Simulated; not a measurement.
# Bi (puckered sheet): how the settings move a single-point run

Aim: see which settings change the result for Bi (puckered sheet), by how much, and at what cost.

Program: an electronic-structure code. Level of theory: reference: DFT, PBEsol, PAW with the program's default frozen-core files, scalar-relativistic. These are calculated values, not measurements.

2 further runs of the same task are left out: 2 that didn't finish. Runs told in other sessions of the task aren't counted.

### 1 Starting point

Symmetry: Pmna, No. 53, orthorhombic system. Conventional cell: a = 4.546 Å, b = 18.947 Å, c = 4.832 Å, α = 90.00°, β = 90.00°, γ = 90.00°. Around Bi (site symmetry m) lie 3 Bi at 2.97 to 3.08 Å.

Coordinates:

```xyz
4
Lattice="4.5458 0.0000 0.0000 0.0000 4.8316 0.0000 0.0000 0.0000 18.9468" Properties=species:S:1:pos:R:3 pbc="T T T"
Bi    0.0000    0.1693   10.9468
Bi    2.2729    2.2465   10.9468
Bi    0.0000    4.6623    8.0000
Bi    2.2729    2.5851    8.0000
```

### 2 Baseline

input.yaml reads:

```yaml
crystal:
  lattice:
    - [4.5457712695, 0.0, 0.0]
    - [0.0, 4.8316128188, 0.0]
    - [0.0, 0.0, 18.9468]
  atoms:
    - { symbol: Bi, position: [0.0, 0.0350346131, 0.5777641239] }
    - { symbol: Bi, position: [0.5, 0.4649653869, 0.5777641239] }
    - { symbol: Bi, position: [0.0, 0.9649653869, 0.4222358761] }
    - { symbol: Bi, position: [0.5, 0.5350346131, 0.4222358761] }
kpoints:
  mp_grid: { grid: [9, 9, 1] }
  band_path:
    path:
      - [0.0, 0.0, 0.0]
      - [0.5, 0.0, 0.0]
      - [0.5, 0.0, -0.5]
      - [0.0, 0.0, -0.5]
      - [0.0, 0.0, 0.0]
      - [0.0, 0.5, 0.0]
      - [0.5, 0.5, 0.0]
      - [0.5, 0.5, -0.5]
      - [0.0, 0.5, -0.5]
    npoints: 8
scf:
  occupations: { method: fermi_dirac, width: 0.05 }
hamiltonian:
  xc: pbesol
  pseudopotentials: { kind: paw }
output:
  forces: true
  stress: true
  eigenvalues: true
  populations: true
efield:
  axis: 3
  amplitude: 0
  dipole_correction: true
```

Launch:

```sh
dft run input.yaml --threads 2 --pin off --max-ram 5120MiB --backend cpu --events-out ev --progress --plain --runs-dir out
```

From the output:

```text
[...]
Basis set: ecut = 420 eV, 8117 PW (Γ), exchange–correlation on 64×72×256 points (8 copies of the dense FFT grid, shifted against one another)
[...]
k-points: 25 of 81
[...]
SCF iter   1: F=—  HF=-48967.333802 eV  |F-HF|=—  |Δ(HF+E_count)|=         —  Δρ=1.41e-3  dr2=2.28e-2  ethr=1.77e-3  p=0.000 e·Å  D=3.59e-14 V/Å  ΔV_dip=-0.00 eV  dr2_dipole=1.60e-11  V_vac-E_F(+/−)=4.10/4.10 eV  ⟨swp⟩=9.1  Hψ=4124  notcnv=0  defer=1
[...]
preconditioner: auto → Resta (q_TF=auto, 1.976 Å⁻¹)  ε∞=1.5  [insulator: Δε(μ)=0.396 eV  Ē_g=19.289 eV  σ=0.050 eV  W_gap=0.96  n_scr=58 (ndim 8)  ℏωp=14.1 eV  f_vac=0.621  D(μ)=0.03/eV (n_scr^D=0)  ε∞_Penn≈1.5  vacuum switching on, ρ_ref=2.7e-2 e/Å³]
SCF iter   2: F=—  HF=-48967.329217 eV  |F-HF|=—  |Δ(HF+E_count)|=   4.58e-3  Δρ=7.08e-4  dr2=3.39e-3  ethr=3.80e-5  p=0.000 e·Å  D=1.81e-6 V/Å  ΔV_dip=-0.00 eV  dr2_dipole=1.55e-9  V_vac-E_F(+/−)=3.87/3.88 eV  ⟨swp⟩=3.4  Hψ=2094  notcnv=0  defer=10
[...]
SCF iter   7: F=—  HF=-48967.329087 eV  |F-HF|=—  |Δ(HF+E_count)|=   2.91e-6  Δρ=7.31e-6  dr2=2.20e-6  ethr=4.72e-8  p=0.000 e·Å  D=5.86e-5 V/Å  ΔV_dip=-0.00 eV  dr2_dipole=7.12e-7  V_vac-E_F(+/−)=3.73/3.73 eV  ⟨swp⟩=1.3  Hψ=896  notcnv=0  defer=10
SCF iter   8: F=-48967.329087 eV  HF=-48967.329087 eV  |F-HF|=8.14e-9  |Δ(HF+E_count)|=   3.53e-8  Δρ=1.54e-6  dr2=3.57e-8  ethr=1.67e-10  p=0.000 e·Å  D=6.35e-6 V/Å  ΔV_dip=-0.00 eV  dr2_dipole=1.11e-8  V_vac-E_F(+/−)=3.73/3.73 eV  ⟨swp⟩=9.2  Hψ=4401  notcnv=
[...]
SCF converged after 8 iterations
Free energy (F): -48967.329087 eV
[...]
E sigma→0 (E₀):  -48967.328780 eV
[...]
Fermi energy:    0.804817 eV
Dipole field:    D = -0.000092 V/Å  (p = -0.000212 e·Å, saw-weighted, corrected)
[...]
  P = ⅓ Tr σ = 0.0058 GPa (0.058 kbar)
[...]
```

Run time: 42 s. Hardware: 2 threads of Arm Neoverse V1, shared host; peak memory 0.92 GiB.

### 3 Changed: mp_grid.grid [6, 6, 1], dispersion d3bj

input.yaml: that of step 2 with these lines changed.

```diff
@@ -11,3 +11,3 @@
 kpoints:
-  mp_grid: { grid: [9, 9, 1] }
+  mp_grid: { grid: [6, 6, 1] }
   band_path:
@@ -29,2 +29,3 @@
   pseudopotentials: { kind: paw }
+  dispersion: d3bj
 output:
```

Launch:

```sh
dft run input.yaml --threads 2 --pin off --max-ram 5120MiB --backend cpu --events-out ev --progress --plain --runs-dir out
```

What it wrote:

```text
Engine: dft
Pseudopotentials: kind: paw
Pseudopotential: Bi, paw, valence charge 15, recommended cutoff 420 eV (normal)
Functional definition: PBEsol
  exchange = pbesol_x
  correlation = pbesol_c
Crystal: 4 atoms, lattice volume = 416.136 Å³
Basis set: ecut = 420 eV, 8117 PW (Γ), exchange–correlation on 64×72×256 points (8 copies of the dense FFT grid, shifted against one another)
Bands: 36, of which v1, the nominal top of the filled ones, is band 30 counted from 1 (29 counted from 0)
Symmetry: 4 space group operations
k-points: 16 of 36
Non-local potential: Bi, projectors of the file, l = 0: 2, l = 1: 2, l = 2: 2, l = 3: 2
PAW form: soft (Blöchl's): semilocal exchange-correlation on the pseudo side does not see the compensation charge
PAW frozen core: Bi, regenerated for the run's functional, and the local potential with it (the file was generated under x = pbe(κ = 0.804, μ = 0.2195149727645171), c = pbe(β = 0.06672455060314922))
PAW one-centre angular grid: Bi, 590 points (default); XC on 64 Gauss nodes
Initial density: superposition of atomic densities (neutral atoms: chi_scale 0, normalization atom), corrected by the library's trained network
Initial wavefunctions: pseudopotential atomic-orbital guess
Functional: x = pbesol(κ = 0.804, μ = 0.12345679012345678), c = pbesol(β = 0.046)
SCF iter   1: F=—  HF=-48968.424252 eV  |F-HF|=—  |Δ(HF+E_count)|=         —  Δρ=1.41e-3  dr2=2.20e-2  ethr=1.77e-3  p=0.000 e·Å  D=3.59e-14 V/Å  ΔV_dip=-0.00 eV  dr2_dipole=1.63e-9  V_vac-E_F(+/−)=4.08/4.08 eV  ⟨swp⟩=8.8  Hψ=2603  notcnv=0  defer=1
efield: sawtooth ramp at fractional position 0.9500 (placed from the atoms, in the widest stretch of the axis that holds none; the zero of the levels goes with the place), width 0.1000; the density the first Hamiltonian is built on has a dipole p = 0.000 e·Å; the dipole correction subtracts the counter field D = 3.59e-14 V/Å, which shifts the + side's vacuum level by -0.00 eV against the − side's; the planar-averaged density in the ramp window peaks in size at 4.7e-5 e/Å³
preconditioner: auto → Resta (q_TF=auto, 1.976 Å⁻¹)  ε∞=1.5  [insulator: Δε(μ)=0.396 eV  Ē_g=19.287 eV  σ=0.050 eV  W_gap=0.96  n_scr=58 (ndim 8)  ℏωp=14.1 eV  f_vac=0.621  D(μ)=0.05/eV (n_scr^D=0)  ε∞_Penn≈1.5  vacuum switching on, ρ_ref=2.7e-2 e/Å³]
SCF iter   2: F=—  HF=-48968.419843 eV  |F-HF|=—  |Δ(HF+E_count)|=   4.41e-3  Δρ=7.06e-4  dr2=3.39e-3  ethr=3.67e-5  p=-0.000 e·Å  D=-1.27e-5 V/Å  ΔV_dip=0.00 eV  dr2_dipole=3.40e-8  V_vac-E_F(+/−)=3.87/3.87 eV  ⟨swp⟩=3.1  Hψ=1311  notcnv=0  defer=9
SCF iter   3: F=—  HF=-48968.419815 eV  |F-HF|=—  |Δ(HF+E_count)|=   2.81e-5  Δρ=2.69e-4  dr2=8.51e-4  ethr=5.65e-6  p=0.000 e·Å  D=8.77e-5 V/Å  ΔV_dip=-0.00 eV  dr2_dipole=1.51e-6  V_vac-E_F(+/−)=3.76/3.77 eV  ⟨swp⟩=2.0  Hψ=1062  notcnv=0  defer=9
SCF iter   4: F=—  HF=-48968.419751 eV  |F-HF|=—  |Δ(HF+E_count)|=   6.38e-5  Δρ=8.72e-5  dr2=7.86e-5  ethr=1.42e-6  p=-0.001 e·Å  D=-2.88e-4 V/Å  ΔV_dip=0.01 eV  dr2_dipole=1.61e-5  V_vac-E_F(+/−)=3.73/3.72 eV  ⟨swp⟩=3.0  Hψ=1090  notcnv=0  defer=9
SCF iter   5: F=—  HF=-48968.419795 eV  |F-HF|=—  |Δ(HF+E_count)|=   4.44e-5  Δρ=1.10e-4  dr2=1.02e-3  ethr=1.31e-7  p=0.003 e·Å  D=1.46e-3 V/Å  ΔV_dip=-0.03 eV  dr2_dipole=4.08e-4  V_vac-E_F(+/−)=3.71/3.73 eV  ⟨swp⟩=3.1  Hψ=1149  notcnv=0  defer=9
SCF iter   6: F=—  HF=-48968.419690 eV  |F-HF|=—  |Δ(HF+E_count)|=   1.05e-4  Δρ=1.29e-5  dr2=3.81e-6  ethr=1.31e-7  p=0.000 e·Å  D=6.00e-5 V/Å  ΔV_dip=-0.00 eV  dr2_dipole=6.81e-7  V_vac-E_F(+/−)=3.72/3.72 eV  ⟨swp⟩=3.0  Hψ=1090  notcnv=0  defer=9
SCF iter   7: F=-48968.419690 eV  HF=-48968.419690 eV  |F-HF|=1.57e-7  |Δ(HF+E_count)|=   4.18e-7  Δρ=3.66e-6  dr2=9.68e-8  ethr=1.67e-10  p=0.000 e·Å  D=5.21e-6 V/Å  ΔV_dip=-0.00 eV  dr2_dipole=3.13e-9  V_vac-E_F(+/−)=3.72/3.72 eV  ⟨swp⟩=9.8  Hψ=3361  notcnv=0
SCF 1 converged in 7 iterations: F = -48968.419690 eV  dr2 = 9.68e-8
NSCF: frozen V_eff on 65 k-points
efield: sawtooth ramp at fractional position 0.9500 (kept from the solve that this one continues, or follows in the run), width 0.1000; the density the first Hamiltonian is built on has a dipole p = 0.000 e·Å; the dipole correction subtracts the counter field D = 5.21e-6 V/Å, which shifts the + side's vacuum level by -0.00 eV against the − side's; the planar-averaged density in the ramp window peaks in size at 2.2e-6 e/Å³
SCF converged after 7 iterations
Free energy (F): -48968.419690 eV
Harris-Foulkes:  -48968.419690 eV  (|F-HF|=1.57e-7)
Internal energy: -48968.418865 eV  (E = F + TS)
E sigma→0 (E₀):  -48968.419277 eV
Entropy (-TS):   -0.000824 eV (-0.206 meV/atom)
Fermi energy:    0.814090 eV
Dipole field:    D = -0.000047 V/Å  (p = -0.000108 e·Å, saw-weighted, corrected)
Work function:   Φ+ = 3.7173 eV   Φ− = 3.7164 eV
Levels:          The Fermi level and band energies are counted from a zero that moves with the ramp; work functions are not
--- Per-component energies (eV) ---
  E_band       = -969.148881
  E_kinetic    = 1211.605998
  E_local      = -30106.013842  (includes V_loc(G=0)·N_el)
  E_nonlocal   = 2245.179439
  E_hartree    = 13701.951737
  E_xc         = -599.238603
  E_vxc        = -574.247620  (∫ρ·V_xc dr)
  E_paw        = -42038.713922  (= ΣΔE_a)
  E_vpaw       = -1149.557964  (= ΣTr[D̂ρ^β])
  E_aug_tail   = -0.001856  (compensation charges beyond the density's cutoff)
  E_efield     = 0.000000  (sawtooth field / dipole correction)
  E_vefield    = 0.000000  (∫n·V_field dr)
  E_ewald      = 6617.545877
  E_disp       = -1.092702  (pairwise vdW)
  E_core_change = 0.359009  (= ΣΔE_core)
  E_smearing   = -0.000824  (= −TS)
  E_closure    = 0.000000  (closes the sum)
  Σ components = -48968.419690   (vs F -48968.419690, Δ=0.00e0)
--- Forces (eV/Å), atoms counted from 1 ---
  atom   1  Bi    -0.00000000     0.07492294    -0.00957376
  atom   2  Bi     0.00000000    -0.07492294    -0.00957376
  atom   3  Bi     0.00000000    -0.07491973     0.00958557
  atom   4  Bi    -0.00000000     0.07491973     0.00958557
  max |Σ_I F_I| component: 2.36e-5 eV/Å
--- Stress (GPa, compression-positive) ---
       -0.459875      -0.000000      -0.000000
       -0.000000      -0.411294      -0.000000
       -0.000000      -0.000000      -0.029382
  P = ⅓ Tr σ = -0.3002 GPa (-3.002 kbar)
--- Band table (eV; the first three rows and the last of 16) ---
  k-point 0: bands = ["-22.1049", "-22.0938", "-22.0801", "-21.9627", "-21.9533", "-21.9433", "-21.9428", "-21.9402", "-21.8468", "-21.8402", "-21.8240", "-21.8161", "-21.7937", "-21.7624", "-21.7509", "-21.7383", "-21.7357", "-21.6460", "-21.6379", "-21.6111", "-12.1991", "-10.6585", "-8.6672", "-7.0049", "-2.9237", "-2.2373", "-1.9309", "-0.8557", "-0.6088", "0.6376", "0.9947", "3.1649", "3.4263", "3.8052", "4.0363", "4.7307"]
  k-point 1: bands = ["-22.0963", "-22.0767", "-22.0642", "-21.9746", "-21.9469", "-21.9381", "-21.9363", "-21.9339", "-21.8606", "-21.8504", "-21.8114", "-21.8073", "-21.7805", "-21.7683", "-21.7548", "-21.7426", "-21.7400", "-21.6648", "-21.6567", "-21.6212", "-12.0554", "-10.5730", "-8.9384", "-7.3673", "-2.7437", "-1.9278", "-1.7236", "-0.5073", "-0.4293", "0.2242", "1.2485", "2.6477", "3.0956", "3.3748", "4.2248", "4.5291"]
  k-point 2: bands = ["-22.0726", "-22.0358", "-22.0276", "-22.0039", "-21.9316", "-21.9241", "-21.9231", "-21.9160", "-21.8830", "-21.8700", "-21.7918", "-21.7916", "-21.7802", "-21.7773", "-21.7547", "-21.7537", "-21.7338", "-21.7070", "-21.7003", "-21.6494", "-11.6416", "-10.5399", "-9.3001", "-8.1607", "-2.2448", "-1.1597", "-1.1340", "-0.5955", "-0.0510", "0.3137", "1.2639", "1.7888", "1.9926", "2.7242", "3.1517", "3.6924"]
  k-point 15: bands = ["-22.0890", "-22.0890", "-21.9689", "-21.9689", "-21.9273", "-21.9273", "-21.8518", "-21.8518", "-21.8486", "-21.8486", "-21.8449", "-21.8449", "-21.8225", "-21.8225", "-21.8040", "-21.8040", "-21.7290", "-21.7290", "-21.6244", "-21.6244", "-10.4444", "-10.4444", "-8.9067", "-8.9067", "-3.7362", "-3.7362", "-2.4938", "-2.4938", "-0.9908", "-0.9908", "3.0029", "3.0029", "4.7298", "4.7298", "5.5464", "5.5464"]
--- Löwdin populations: 4 sites ---
  site symbol       q [e]
     0     Bi     14.9673
     1     Bi     14.9673
     2     Bi     14.9673
     3     Bi     14.9673
  spilling = 0.002181 (of n_electrons = 60.000000)
```

It took 31 s on 2 threads of Arm Neoverse V1, shared host; peak memory 0.88 GiB.

The energy moves by -272.7 meV/atom, nearly all of it the dispersion term itself (-273.2 meV/atom); that offset belongs to the model and is no gain or loss of stability; the largest force goes from 0.02 to 0.08 eV/Å.

### 4 All runs together

```tsv
run	ending	energy change	gap (eV)	force (eV/Å)	cycles	time
reference	converged	0	0.36	0.02	8	42 s
1: mp_grid.grid [6, 6, 1], dispersion d3bj	converged	-272.7 meV/atom (dispersion and other settings together)	0.36	0.08	7	31 s
```

Residual by cycle in the longest SCF loop of each run; runs are numbered as in the table. The quantity is the density residual dr2, in eV.

```tsv
cycle	reference	run 1
1	0.0228	0.022
2	0.00339	0.00339
3	8.8e-4	8.5e-4
4	4.1e-5	7.9e-5
5	1.2e-4	0.00102
6	2.8e-5	3.8e-6
7	2.2e-6	9.7e-8
8	3.6e-8	-
```

The energy moves by -272.7 meV/atom, nearly all of it the dispersion term itself (-273.2 meV/atom); that offset belongs to the model and is no gain or loss of stability; the largest force goes from 0.02 to 0.08 eV/Å. The gap of the reference lacks spin-orbit coupling, though the cell holds Bi.
